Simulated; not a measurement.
# NbVTe3: one candidate of a structure search, part 2 of 2

The task: take a trial cell of NbVTe3 to zero force and stress.

DFT PBE, scalar-relativistic, plane waves, PAW. The steps go on from the part before.

## 4. Relaxation on the finer mesh

The end of the coarse run is made exact in the group found at a tolerance of 0.06 Å and reduced to its primitive cell.

input.yaml reads:

```yaml
crystal:
  lattice:
    - [6.1810907734, 0.0, 0.0]
    - [-3.0905453867, 5.3529816328, 0.0]
    - [0.0, 0.0, 4.6114652428]
  atoms:
    - { symbol: Nb, position: [0.0, 0.0, 0.5], spin: -0.26 }
    - { symbol: V, position: [0.0, 0.0, 0.0], spin: 1.75 }
    - { symbol: Te, position: [0.5, 0.0, 0.5] }
    - { symbol: Te, position: [0.0, 0.5, 0.5] }
    - { symbol: Te, position: [0.5, 0.5, 0.5] }
basis:
  ecutwfc: 420
kpoints:
  mp_grid: { grid: [6, 6, 8] }
hamiltonian:
  xc: pbe
scf:
  occupations: { method: gaussian, width: 0.1 }
output:
  forces: true
  stress: true
  eigenvalues: true
  populations: true
magnetization:
  spin_polarized: true
relax:
  adjacent_minimum: "off"
  f_tol: 0.01
  max_steps: 80
  cell: { stress_tol: 0.05 }
```

Launch:

```console
$ dft run input.yaml --threads 1 --pin off --max-ram 2560MiB --backend cpu --events-out ev --progress --plain --runs-dir out
```

What it wrote:

```text
Warning: RAYON_NUM_THREADS=1 ignored (pool sized by the plan → 1); use --threads N
Engine: dft, x86_64-unknown-linux-gnu
Pseudopotentials: kind: paw
Pseudopotential: Nb, paw, valence charge 13, recommended cutoff 420 eV (normal), Nb.paw
Pseudopotential: V, paw, valence charge 13, recommended cutoff 420 eV (normal), V.paw
Pseudopotential: Te, paw, valence charge 16, recommended cutoff 420 eV (normal), Te.paw
Functional definition: PBE
  parameter kappa = 0.804
  parameter beta = 0.06672455060314922
  exchange = pbe_x(kappa = kappa, mu = beta*pi^2/3)
  correlation = pbe_c(beta = beta)
Crystal: 5 atoms, lattice volume = 152.581 Å³
Basis set: ecut = 420 eV, 2997 PW (Γ), exchange–correlation on 90×90×64 points (8 copies of the dense FFT grid, shifted against one another)
Bands: 46, of which v1, the nominal top of the filled ones, is band 37 counted from 1 (36 counted from 0)
Symmetry: 24 space group operations
Space group: P6/mmm (ITA 191), of the structure as read, at distance tolerance 5.3e-5 Å
Magnetic group: BNS 191.233 (UNI 1463), of the structure as read, at distance tolerance 5.3e-5 Å
k-points: 35 of 288
Non-local potential: Nb, projectors of the file, l = 0: 3, l = 1: 2, l = 2: 2, l = 3: 1
Non-local potential: V, projectors of the file, l = 0: 3, l = 1: 2, l = 2: 3, l = 3: 1
Non-local potential: Te, projectors of the file, l = 0: 2, l = 1: 2, l = 2: 2, l = 3: 2
PAW form: soft (Blöchl's): semilocal exchange-correlation on the pseudo side does not see the compensation charge
PAW one-centre angular grid: Nb, 590 points (default); XC on 64 Gauss nodes
PAW one-centre angular grid: V, 590 points (default); XC on 64 Gauss nodes
PAW one-centre angular grid: Te, 590 points (default); XC on 64 Gauss nodes
Initial density: superposition of atomic densities (chi_scale 0.1, normalization cell)
Starting moments: Σ|m| = 2.01 μB on 2 of 5 sites
Initial wavefunctions: pseudopotential atomic-orbital guess
Functional: x = pbe(κ = 0.804, μ = 0.2195149727645171), c = pbe(β = 0.06672455060314922)
SCF iter   1: F=—  HF=-28398.949673 eV  |F-HF|=—  |Δ(HF+E_count)|=         —  Δρ=2.01e-2 (↑1.65e-2 ↓2.01e-2)  dr2=2.97e0  dr2_m=4.03e-2  M=1.551 μB ∫|m|=2.063 μB  β_m=0.30  ethr=3.10e-3  ⟨swp⟩=6.0  Hψ=11710  notcnv=0
Mixer restart at iter 1: flushing history
preconditioner: auto → Kerker (q_TF=auto, 2.418 Å⁻¹)  [metal: Δε(μ)=0.001 eV  Ē_g=6.026 eV  σ=0.100 eV  W_gap=0.01  n_scr=32 (ndim 8)  ℏωp=15.9 eV  f_vac=0.056  D(μ)=7.50/eV (n_scr^D=70)]
spin=Collinear: Kerker preconditioning applied to the charge; magnetization (m = ρ↑ − ρ↓) channel mixes plain (no charge-response kernel on spin).
SCF iter   2: F=—  HF=-28399.536422 eV  |F-HF|=—  |Δ(HF+E_count)|=   5.87e-1  Δρ=1.57e-2 (↑1.26e-2 ↓1.57e-2)  dr2=2.01e0  dr2_m=2.68e-2  M=1.530 μB ∫|m|=2.122 μB  β_m=0.63  ethr=3.10e-3  ⟨swp⟩=2.0  Hψ=4199  notcnv=0  defer=82
SCF iter   3: F=—  HF=-28399.980359 eV  |F-HF|=—  |Δ(HF+E_count)|=   4.44e-1  Δρ=3.53e-3 (↑3.53e-3 ↓3.14e-3)  dr2=1.24e-1  dr2_m=8.98e-4  M=1.470 μB ∫|m|=2.346 μB  β_m=0.81  ethr=2.71e-3  ⟨swp⟩=3.1  Hψ=5999  notcnv=0  defer=125
SCF iter   4: F=—  HF=-28400.021793 eV  |F-HF|=—  |Δ(HF+E_count)|=         —  Δρ=3.52e-3 (↑3.52e-3 ↓1.44e-3)  dr2=5.57e-2  dr2_m=3.35e-3  M=1.346 μB ∫|m|=2.301 μB  β_m=0.81  ethr=1.68e-4  ⟨swp⟩=2.2  Hψ=6371  notcnv=0  defer=149
Mixer restart at iter 4: flushing history
SCF iter   5: F=—  HF=-28400.039726 eV  |F-HF|=—  |Δ(HF+E_count)|=   1.79e-2  Δρ=1.19e-3 (↑1.19e-3 ↓7.68e-4)  dr2=7.53e-3  dr2_m=2.71e-4  M=1.350 μB ∫|m|=2.329 μB  β_m=0.82  ethr=7.53e-5  ⟨swp⟩=2.0  Hψ=6043  notcnv=0  defer=149
SCF iter   6: F=—  HF=-28400.039152 eV  |F-HF|=—  |Δ(HF+E_count)|=   5.74e-4  Δρ=5.89e-4 (↑5.89e-4 ↓4.75e-4)  dr2=3.84e-3  dr2_m=2.92e-5  M=1.340 μB ∫|m|=2.331 μB  β_m=0.81  ethr=1.02e-5  ⟨swp⟩=2.0  Hψ=6139  notcnv=0  defer=147
SCF iter   7: F=—  HF=-28400.039097 eV  |F-HF|=—  |Δ(HF+E_count)|=   5.47e-5  Δρ=1.26e-3 (↑1.26e-3 ↓2.26e-4)  dr2=3.63e-3  dr2_m=6.15e-4  M=1.363 μB ∫|m|=2.369 μB  β_m=0.91  ethr=5.19e-6  ⟨swp⟩=2.0  Hψ=5667  notcnv=0  defer=147
SCF iter   8: F=—  HF=-28400.039687 eV  |F-HF|=—  |Δ(HF+E_count)|=   5.90e-4  Δρ=2.72e-4 (↑2.72e-4 ↓1.35e-4)  dr2=4.18e-4  dr2_m=1.45e-5  M=1.359 μB ∫|m|=2.366 μB  β_m=0.95  ethr=4.90e-6  ⟨swp⟩=2.0  Hψ=3674  notcnv=0  defer=147
SCF iter   9: F=—  HF=-28400.039843 eV  |F-HF|=—  |Δ(HF+E_count)|=   1.56e-4  Δρ=7.89e-5 (↑7.89e-5 ↓6.03e-5)  dr2=7.86e-5  dr2_m=5.22e-7  M=1.359 μB ∫|m|=2.367 μB  β_m=0.98  ethr=5.65e-7  ⟨swp⟩=2.0  Hψ=5661  notcnv=0  defer=147
SCF iter  10: F=—  HF=-28400.040058 eV  |F-HF|=—  |Δ(HF+E_count)|=   2.14e-4  Δρ=4.04e-5 (↑4.04e-5 ↓2.20e-5)  dr2=7.06e-6  dr2_m=7.37e-7  M=1.360 μB ∫|m|=2.369 μB  β_m=0.96  ethr=1.06e-7  ⟨swp⟩=2.0  Hψ=4182  notcnv=0  defer=147
SCF iter  11: F=—  HF=-28400.040062 eV  |F-HF|=—  |Δ(HF+E_count)|=   4.41e-6  Δρ=1.70e-5 (↑1.70e-5 ↓1.55e-5)  dr2=2.24e-6  dr2_m=4.24e-8  M=1.360 μB ∫|m|=2.369 μB  β_m=0.98  ethr=9.54e-9  ⟨swp⟩=2.0  Hψ=5621  notcnv=0  defer=147
SCF iter  12: F=—  HF=-28400.040063 eV  |F-HF|=—  |Δ(HF+E_count)|=   1.28e-6  Δρ=1.85e-5 (↑1.85e-5 ↓6.72e-6)  dr2=1.37e-6  dr2_m=6.83e-8  M=1.360 μB ∫|m|=2.368 μB  β_m=0.99  ethr=3.03e-9  ⟨swp⟩=2.0  Hψ=3807  notcnv=0  defer=147
SCF iter  13: F=—  HF=-28400.040063 eV  |F-HF|=—  |Δ(HF+E_count)|=   1.25e-7  Δρ=2.13e-6 (↑2.13e-6 ↓1.98e-6)  dr2=1.66e-8  dr2_m=3.52e-9  M=1.360 μB ∫|m|=2.368 μB  β_m=0.99  ethr=1.85e-9  ⟨swp⟩=2.0  Hψ=3795  notcnv=0  defer=147
SCF iter  14: F=-28400.040063 eV  HF=-28400.040063 eV  |F-HF|=6.57e-8  |Δ(HF+E_count)|=   2.97e-8  Δρ=4.33e-6 (↑4.33e-6 ↓1.14e-6)  dr2=7.64e-8  dr2_m=5.08e-9  M=1.360 μB ∫|m|=2.367 μB  ethr=2.24e-11  ⟨swp⟩=8.9  Hψ=13610  notcnv=0
SCF 1 converged in 14 iterations: F = -28400.040063 eV  dr2 = 7.64e-8
relax step   1: F+E_penalty+E_count = -28400.04006328 eV  Δ(F+E_penalty+E_count) = +0.000e0 eV  max|allowed force component| = 9.950e-29 eV/Å  Δτ_max = 0.0000 Å  P = +0.624 GPa  Ω = 152.581 Å³  (14 SCF iters, dr2 threshold 1.00e-7 eV, accepted)
[... 20 lines left out ...]
relax step   2: F+E_penalty+E_count = -28400.04543793 eV  Δ(F+E_penalty+E_count) = -5.375e-3 eV  max|allowed force component| = 7.846e-30 eV/Å  Δτ_max = 0.0000 Å  P = +0.025 GPa  Ω = 154.517 Å³  energy of the carried Pulay correction = -2.965e-4 eV  (10 SCF iters, dr2 threshold 5.00e-7 eV, accepted)
[... 13 lines left out ...]
relax step   3: F+E_penalty+E_count = -28400.04718723 eV  Δ(F+E_penalty+E_count) = -1.749e-3 eV  max|allowed force component| = 1.010e-29 eV/Å  Δτ_max = 0.0000 Å  P = +0.004 GPa  Ω = 154.892 Å³  energy of the carried Pulay correction = -3.461e-4 eV  (8 SCF iters, dr2 threshold 5.00e-7 eV, accepted)
[... 15 lines left out ...]
relax step   4: F+E_penalty+E_count = -28400.04720165 eV  Δ(F+E_penalty+E_count) = -1.442e-5 eV  max|allowed force component| = 7.889e-30 eV/Å  Δτ_max = 0.0000 Å  P = -0.000 GPa  Ω = 154.940 Å³  energy of the carried Pulay correction = -3.525e-4 eV  (10 SCF iters, dr2 threshold 7.55e-9 eV, accepted)
[... 13 lines left out ...]
relax step   5: F+E_penalty+E_count = -28400.04756143 eV  Δ(F+E_penalty+E_count) = -3.598e-4 eV  max|allowed force component| = 5.575e-30 eV/Å  Δτ_max = 0.0000 Å  P = -0.000 GPa  Ω = 154.940 Å³  stress off target by 1.32e-3 GPa  SCF on the basis re-selected at this cell (its energy is not comparable with the rows above)  (8 SCF iters)
basis re-selected at this cell: Δ(F+E_penalty+E_count) = -3.598e-4 eV, ΔP = -0.000 GPa vs the last step (what re-selecting the basis moved, of the pressure what is left beyond the Pulay correction that the steps carried, after the strain that the cell walked since its last selection, with what the two solves' SCF thresholds leave and, on support functions, any second-order correction that the steps lacked; it is no measure of the basis error at this ecutwfc). This SCF's stress stands 1.32e-3 GPa from its target on what of the cell is left free (relax.cell.stress_tol is 5.00e-2 GPa) and its largest allowed force component is 5.57e-30 eV/Å (relax.f_tol is 1.00e-2 eV/Å): within both
SCF converged after 8 iterations
Magnetization: 1.4412 μB (37.7206 up, 36.2794 down)
Absolute magnetization: 2.4822 μB (∫|ρ↑−ρ↓|, with the PAW one-centre terms)
Spin contamination: 0.3210 ħ² per cell (⟨S²⟩ above its minimum at these occupations)
Per-site moments (μB) at R_I (Å): [(-0.2540373925223382, 0.9631353565725348), (1.4840840521973493, 0.9631353565725348), (-0.03403915673534871, 1.2766269534550876), (-0.03403915673534828, 1.2766269534550876), (-0.034039156735348096, 1.2766269534550876)]
Free energy (F): -28400.047561 eV
Harris-Foulkes:  -28400.047561 eV  (|F-HF|=1.46e-11)
Internal energy: -28400.008298 eV  (E = F + TS)
E sigma→0 (E₀):  -28400.027930 eV
Entropy (-TS):   -0.039264 eV (-7.853 meV/atom)
Fermi energy:    8.912523 eV
--- Per-component energies (eV) ---
  E_band       = -1224.119746
  E_kinetic    = 1271.494879
  E_local      = -7031.065130  (includes V_loc(G=0)·N_el)
  E_nonlocal   = -845.841818
  E_hartree    = 3759.369137
  E_xc         = -674.386534
  E_vxc        = -684.671863  (∫ρ·V_xc dr)
  E_paw        = -18178.304969  (= ΣΔE_a)
  E_vpaw       = -1452.773779  (= ΣTr[D̂ρ^β])
  E_aug_tail   = -0.000279  (compensation charges beyond the density's cutoff)
  E_ewald      = -6701.273584
  E_smearing   = -0.039264  (= −TS)
  E_closure    = 0.000000  (closes the sum)
  Σ components = -28400.047561   (vs F -28400.047561, Δ=0.00e0)
--- Forces (eV/Å), atoms counted from 1 ---
  atom   1  Nb     0.00000000     0.00000000     0.00000000
  atom   2  V     -0.00000000     0.00000000     0.00000000
  atom   3  Te     0.00000000     0.00000000     0.00000000
  atom   4  Te    -0.00000000     0.00000000     0.00000000
  atom   5  Te    -0.00000000    -0.00000000     0.00000000
  max |Σ_I F_I| component: 1.42e-29 eV/Å
--- Stress (GPa, compression-positive) ---
       -0.001323       0.000000      -0.000000
        0.000000      -0.001323      -0.000000
       -0.000000      -0.000000       0.001179
  P = ⅓ Tr σ = -0.0005 GPa (-0.005 kbar)
--- Band table (eV; the first three rows and the last of 70) ---
  k-point 0 ↑: bands = ["-55.7022", "-45.9142", "-29.7094", "-29.7094", "-29.6186", "-28.3538", "-28.3413", "-28.3413", "-28.2838", "-28.2838", "-28.2476", "-28.1829", "-28.1564", "-28.1564", "-28.0918", "-28.0918", "-28.0886", "-28.0814", "-28.0584", "-28.0584", "-22.1550", "-22.1550", "-21.6425", "-4.2984", "-1.2051", "-1.2051", "2.6685", "4.2096", "4.2096", "5.7768", "6.0537", "6.5101", "6.5101", "7.9760", "8.4221", "8.4221", "8.7600", "8.7600", "9.7984", "9.7984", "10.0931", "10.3498", "11.8913", "11.8913", "12.2195", "12.2195"]
[... 3 lines left out ...]
--- Relaxed structure (4 steps of the walk, 4 accepted, 1 SCFs on fresh bases) ---
  F+E_penalty+E_count = -28400.04756143 eV   max|allowed force component| = 5.575e-30 eV/Å   (the final SCF, on the basis selected at the relaxed cell)
  cell:  # Å, volume = 154.9402 Å³
    - [6.189706440994365, 5.940747145006408e-34, -1.8564834828145026e-35]
    - [-3.0948532204971824, 5.360443019869285, -1.193385312118131e-34]
    - [1.108038612436916e-34, -1.108038612436916e-34, 4.669747183381987]
  atoms:
    - { symbol: Nb, position: [1.8756921724499719e-35, -2.6837581890322522e-36, 0.5] }
    - { symbol: V, position: [3.248924007901375e-36, 3.2907220474071034e-36, -1.608611746708759e-86] }
    - { symbol: Te, position: [0.5, -4.945598905841569e-36, 0.5] }
    - { symbol: Te, position: [-2.7755575615628914e-17, 0.49999999999999994, 0.5] }
    - { symbol: Te, position: [0.5, 0.49999999999999994, 0.5] }
--- Löwdin populations: 5 sites ---
  site symbol       q [e]    m [muB]
     0     Nb     13.1507    -0.4232
     1      V     12.4214     2.0102
     2     Te     16.0390    -0.0574
     3     Te     16.0390    -0.0574
     4     Te     16.0390    -0.0574
  spilling = 0.004204 (of n_electrons = 74.000000)
```

Run time: 2.6 min. Hardware: 1 thread of Intel Xeon Platinum 8488C (Sapphire Rapids), shared host; peak memory 0.77 GiB.

Relaxation path:

```
step  energy from step 1 (eV/cell)  largest force component (eV/Å)  pressure (GPa)  volume (Å³)
   1                        0.0000                          0.0000            0.62       152.58
   2                       -0.0054                          0.0000            0.03       154.52
   3                       -0.0071                          0.0000            0.00       154.89
   4                       -0.0071                          0.0000            0.00       154.94
   5                       -0.0075                          0.0000            0.00       154.94
```

Step 1 is the start. Step 5 repeats the geometry before it on a plane-wave basis chosen anew for that cell, so its energy need not be comparable with the rows above.

|  | before | after | change |
| --- | --- | --- | --- |
| a (Å) | 6.181 | 6.190 | +0.1 % |
| b (Å) | 6.181 | 6.190 | +0.1 % |
| c (Å) | 4.611 | 4.670 | +1.3 % |
| volume (Å³/atom) | 30.52 | 30.99 | +1.5 % |
| shortest distance (Å) | 2.306 | 2.335 | +1.3 % |
| space group (0.01 Å) | P6/mmm | P6/mmm | same |

Forces and stress were held to the start's 24 operations: a distortion of lower symmetry was not tested.

Per atom:

| atom | moment in the atom's sphere (μB) | Löwdin electrons |
| --- | --- | --- |
| Nb1 | -0.25 | 13.15 |
| V2 | 1.48 | 12.42 |
| Te3 | -0.03 | 16.04 |
| Te4 | -0.03 | 16.04 |
| Te5 | -0.03 | 16.04 |

The Löwdin counts miss 0.31 of the 74 electrons, which the atomic orbitals do not span, so they are no charges.

## 5. The same system, input altered

input.yaml reads:

```yaml
crystal:
  lattice:
    - [6.189706441, 0.0, 0.0]
    - [-3.0948532205, 5.3604430199, 0.0]
    - [0.0, 0.0, 4.6697471834]
  atoms:
    - { symbol: Nb, position: [0.0, 0.0, 0.5], spin: -0.26 }
    - { symbol: V, position: [0.0, 0.0, 0.0], spin: 1.75 }
    - { symbol: Te, position: [0.5, 0.0, 0.5] }
    - { symbol: Te, position: [0.0, 0.5, 0.5] }
    - { symbol: Te, position: [0.5, 0.5, 0.5] }
basis:
  ecutwfc: 420
kpoints:
  mp_grid: { grid: [6, 6, 8] }
hamiltonian:
  xc: pbe
scf:
  occupations: { method: gaussian, width: 0.1 }
  mixing_beta: 400
  max_iter: 50
output:
  forces: true
  eigenvalues: true
  stress: true
magnetization:
  spin_polarized: true
```

Launch:

```console
$ dft run input.yaml --threads 1 --pin off --max-ram 2560MiB --backend cpu --events-out ev --progress --plain --runs-dir out
```

What it wrote:

```text
Error: YAML parse error: error: line 20 column 3: unknown field `mixing_beta`, expected one of max_iter, algorithm, n_extra_bands, self_checks, convergence, lower_state_search, omitted_lower_state_checks, lower_solution_reach, mixing, occupations, eigensolver, initial_density, exx
  --> <input>:20:3
   |
18 | scf:
19 |   occupations: { method: gaussian, width: 0.1 }
20 |   mixing_beta: 400
   |   ^ unknown field `mixing_beta`, expected one of max_iter, algorithm, n_extra_bands, self_checks, convergence, lower_state_search, omitted_lower_state_checks, lower_solution_reach, mixing, occupations, eigensolver, initial_density, exx
21 |   max_iter: 50
22 | output:
   |
```

Run time: 0.02 s. Hardware: 1 thread of Intel Xeon Platinum 8488C (Sapphire Rapids), shared host; peak memory 0.029 GiB.

## 6. Diagnosis

The program refused the input before any cycle. The line that matters: «line 20 column 3: unknown field `mixing_beta`, expected one of max_iter, algorithm, n_extra_bands, self_checks, convergence, ...»

In the input, scf.mixing_beta is 400. A setting was typed under another program's name, or in the wrong section.

What to do: delete scf.mixing_beta.

## 7. What came out

This closing draws on all 2 parts. Changes of volume or cell count from the first structure of part 1.

```
                              quantity                                                                       value
symmetry at the end (tolerance 0.05 Å)                                                space group P6/mmm (No. 191)
                     conventional cell  a = 6.190 Å, b = 6.190 Å, c = 4.670 Å, α = 90.00°, β = 90.00°, γ = 120.00°
                                volume                                                               30.99 Å³/atom
              energy over the elements                                                               +0.91 eV/atom
                       gap on the mesh                                                                none (metal)
                          total moment                                                                1.44 μB/cell
```

What this shows: The space group P6/mmm (No. 191) is kept, and the volume per atom grows by 9.1 % from the first guess. With a positive formation energy it can't be a ground state. No finished test with a distortion of lower symmetry is shown, so the end may be a saddle point. Spin-orbit coupling is left out for Te. Other magnetic orders were not searched.
